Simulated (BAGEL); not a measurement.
**C2H6Be (BeMe2) at B3LYP/6-311+G(d,p) (density fitting with qzvpp-jkfit)**

Aim: the energy change on altering one bond length of C2H6Be (BeMe2) at B3LYP/6-311+G** (density fitting with qzvpp-jkfit), from 2 runs. 

Program for the calculation: BAGEL 1.2.2.

9 further runs of the same task are left out: 9 set aside as unsound or not needed. Runs told in other sessions of the task aren't counted.

**1. The system as given**

The species is C2H6Be (9 atoms), meant as a singlet with charge 0. SMILES: `[CH3][Be][CH3]`. Geometry: a GFN2-xTB relaxation, a rough one for these elements and not checked as a minimum.

Bond lengths: Be1–C2 1.725 Å, Be1–C6 1.726 Å, C2–H3 1.090 Å, C2–H4 1.091 Å, C2–H5 1.091 Å, C6–H7 1.091 Å, C6–H8 1.091 Å, C6–H9 1.091 Å. Some angles: C2–Be1–C6 178.8°, Be1–C2–H3 114.4°, Be1–C2–H4 114.2°, Be1–C2–H5 113.7°, Be1–C6–H7 113.9°, Be1–C6–H8 113.8°, Be1–C6–H9 114.4°, H3–C2–H4 104.5°, H3–C2–H5 104.5°, H4–C2–H5 104.5°.

**2. A single-point energy at B3LYP/6-311+G(d,p) (density fitting with qzvpp-jkfit)**

File input.json:

```json
{ "bagel": [

{
  "title": "molecule",
  "basis": "6-311+gss.json",
  "df_basis": "qzvpp-jkfit",
  "angstrom": "true",
  "geometry": [
    { "atom": "Be", "xyz": [       0.008510,       0.018740,       0.000650 ] },
    { "atom": "C", "xyz": [      -0.002660,      -0.011300,       1.725210 ] },
    { "atom": "H", "xyz": [      -0.430930,       0.877970,       2.187650 ] },
    { "atom": "H", "xyz": [       0.985420,      -0.104880,       2.177250 ] },
    { "atom": "H", "xyz": [      -0.573860,      -0.840100,       2.144860 ] },
    { "atom": "C", "xyz": [       0.004860,       0.017210,      -1.725380 ] },
    { "atom": "H", "xyz": [      -0.992910,       0.014990,      -2.165590 ] },
    { "atom": "H", "xyz": [       0.500080,      -0.848640,      -2.166390 ] },
    { "atom": "H", "xyz": [       0.501490,       0.876000,      -2.178250 ] }
  ]
},

{
  "title": "ks",
  "xc_func": "b3lyp"
},

{
  "title": "print",
  "file": "orbitals.molden",
  "orbitals": "true"
}

]}
```

The basis set 6-311+G** is read from a file made from the Basis Set Exchange's data (not shown).

The run is started by

```
$ BAGEL_NUM_THREADS=1 BAGEL input.json > input.out
```

Standard output:

```text
* using 1 threads per process

  ===============================================================
  ===============================================================

  *** Geometry ***

  { "atom" : "Be", "xyz" : [      0.016082,      0.035413,      0.001228 ] },
  { "atom" : "C", "xyz" : [     -0.005027,     -0.021354,      3.260174 ] },
  { "atom" : "H", "xyz" : [     -0.814340,      1.659123,      4.134059 ] },
  { "atom" : "H", "xyz" : [      1.862174,     -0.198194,      4.114406 ] },
  { "atom" : "H", "xyz" : [     -1.084438,     -1.587559,      4.053198 ] },
  { "atom" : "C", "xyz" : [      0.009184,      0.032522,     -3.260496 ] },
  { "atom" : "H", "xyz" : [     -1.876328,      0.028327,     -4.092372 ] },
  { "atom" : "H", "xyz" : [      0.945014,     -1.603697,     -4.093884 ] },
  { "atom" : "H", "xyz" : [      0.947679,      1.655400,     -4.116296 ] },

  Number of auxiliary basis functions:      309

  Since a DF basis is specified, we compute 2- and 3-index integrals:
    o Being stored without compression. Storage requirement is 0.026 GB

  Number of basis functions:      102
  Number of electrons      :       22

    * METHOD: MOLECULE                             0.10

  *** Kohn-Sham DFT ***

    * Removing 15316 points whose weight is below 1.00e-10
    * Grid points: 118838

  === Nuclear Repulsion ===
    50.6555361719

       - DIIS with orbital gradients will be used.

  === KS iteration (b3lyp / 6-311+gss.json) ===
      0        -68.76380684          0.18791695           0.30
      1        -76.80440431          0.12959276           0.29
      2        -84.67533189          0.15748036           0.29
      3        -94.03552878          0.04137140           0.29
      4        -94.38941319          0.02968847           0.29
      5        -94.51741562          0.01934158           0.29
      6        -94.61215922          0.00395300           0.30
      7        -94.61607014          0.00039369           0.29
      8        -94.61611488          0.00005559           0.29
      9        -94.61611548          0.00002622           0.30
     10        -94.61611566          0.00000076           0.30
     11        -94.61611566          0.00000026           0.29
     12        -94.61611566          0.00000003           0.30
     13        -94.61611566          0.00000001           0.29
     14        -94.61611566          0.00000000           0.29
    * SCF iteration converged.

    * Permanent dipole moment:
           (   -0.004442,    -0.008810,    -0.001382) a.u.

    * METHOD: KS                                   5.03

    * METHOD: PRINT                                0.02

  ===============================================================
```

Run time: 5.4 s. Hardware: 1 thread of Arm Neoverse V2, shared host; peak memory 0.53 GiB.

**3. The distorted shape**

File dft.json:

```json
{ "bagel": [

{
  "title": "molecule",
  "basis": "6-311+gss.json",
  "df_basis": "qzvpp-jkfit",
  "angstrom": true,
  "geometry": [
    { "atom": "Be", "xyz": [       0.014095,       0.033760,      -0.861643 ] },
    { "atom": "C", "xyz": [      -0.002660,      -0.011300,       1.725210 ] },
    { "atom": "H", "xyz": [      -0.430930,       0.877970,       2.187650 ] },
    { "atom": "H", "xyz": [       0.985420,      -0.104880,       2.177250 ] },
    { "atom": "H", "xyz": [      -0.573860,      -0.840100,       2.144860 ] },
    { "atom": "C", "xyz": [       0.010445,       0.032230,      -2.587673 ] },
    { "atom": "H", "xyz": [      -0.987325,       0.030010,      -3.027883 ] },
    { "atom": "H", "xyz": [       0.505665,      -0.833620,      -3.028683 ] },
    { "atom": "H", "xyz": [       0.507075,       0.891020,      -3.040543 ] }
  ]
},

{ "title": "ks", "xc_func": "b3lyp" },

{ "title": "print", "file": "orbitals.molden", "orbitals": true }

]}
```

The basis set 6-311+G** is read from a file made from the Basis Set Exchange's data (not shown).

The run is started by

```
$ BAGEL_NUM_THREADS=1 BAGEL dft.json > dft.out
```

Standard output:

```text
* using 1 threads per process

  ===============================================================
  ===============================================================

  *** Geometry ***

  { "atom" : "Be", "xyz" : [      0.026636,      0.063797,     -1.628269 ] },
  { "atom" : "C", "xyz" : [     -0.005027,     -0.021354,      3.260174 ] },
  { "atom" : "H", "xyz" : [     -0.814340,      1.659123,      4.134059 ] },
  { "atom" : "H", "xyz" : [      1.862174,     -0.198194,      4.114406 ] },
  { "atom" : "H", "xyz" : [     -1.084438,     -1.587559,      4.053198 ] },
  { "atom" : "C", "xyz" : [      0.019738,      0.060906,     -4.889993 ] },
  { "atom" : "H", "xyz" : [     -1.865774,      0.056711,     -5.721870 ] },
  { "atom" : "H", "xyz" : [      0.955568,     -1.575313,     -5.723381 ] },
  { "atom" : "H", "xyz" : [      0.958233,      1.683784,     -5.745794 ] },

  Number of auxiliary basis functions:      309

  Since a DF basis is specified, we compute 2- and 3-index integrals:
    o Being stored without compression. Storage requirement is 0.026 GB

  Number of basis functions:      102
  Number of electrons      :       22

    * METHOD: MOLECULE                             0.10

  *** Kohn-Sham DFT ***

    * Removing 14301 points whose weight is below 1.00e-10
    * Grid points: 119853

  === Nuclear Repulsion ===
    45.4468324213

       - DIIS with orbital gradients will be used.

  === KS iteration (b3lyp / 6-311+gss.json) ===
      0        -68.29353420          0.18389186           0.30
      1        -78.42858739          0.11290646           0.30
      2        -84.32526957          0.15455788           0.29
      3        -93.40228679          0.05691321           0.30
      4        -94.13255134          0.03833728           0.29
      5        -94.16345549          0.03535286           0.30
      6        -94.42059633          0.01971270           0.30
      7        -94.52466829          0.00363078           0.30
      8        -94.52826609          0.00042504           0.30
      9        -94.52832549          0.00011407           0.30
     10        -94.52832946          0.00001863           0.30
     11        -94.52832957          0.00000130           0.30
     12        -94.52832957          0.00000060           0.30
     13        -94.52832957          0.00000038           0.30
     14        -94.52832957          0.00000007           0.30
     15        -94.52832957          0.00000001           0.30
    * SCF iteration converged.

    * Permanent dipole moment:
           (   -0.006079,    -0.014622,     0.635816) a.u.

    * METHOD: KS                                   5.37

    * METHOD: PRINT                                0.02

  ===============================================================
```

It took 5.7 s on 1 thread of Arm Neoverse V2, shared host; peak memory 0.53 GiB.

**4. Outcome**

Level: B3LYP/6-311+G** (density fitting with qzvpp-jkfit).

| quantity | value |
| --- | --- |
| first shape: total energy | -94.61612 Eh |
| first shape: dipole moment | 0.03 D |
| first shape: HOMO energy | -7.93 eV |
| first shape: LUMO energy | -0.42 eV |
| first shape: HOMO–LUMO gap | 7.51 eV |
| distorted shape: total energy | -94.52833 Eh |
| distorted shape: dipole moment | 1.62 D |
| distorted shape: HOMO energy | -6.49 eV |
| distorted shape: LUMO energy | -1.13 eV |
| distorted shape: HOMO–LUMO gap | 5.36 eV |
| energy change with the Be1–C2 bond stretched from 1.725 to 2.587 Å | 2.389 eV |

What this shows: With the Be1–C2 bond stretched from 1.725 to 2.587 Å the energy rises by 2.39 eV (230 kJ/mol). The first shape isn't relaxed at this level, so the change isn't measured from a minimum.
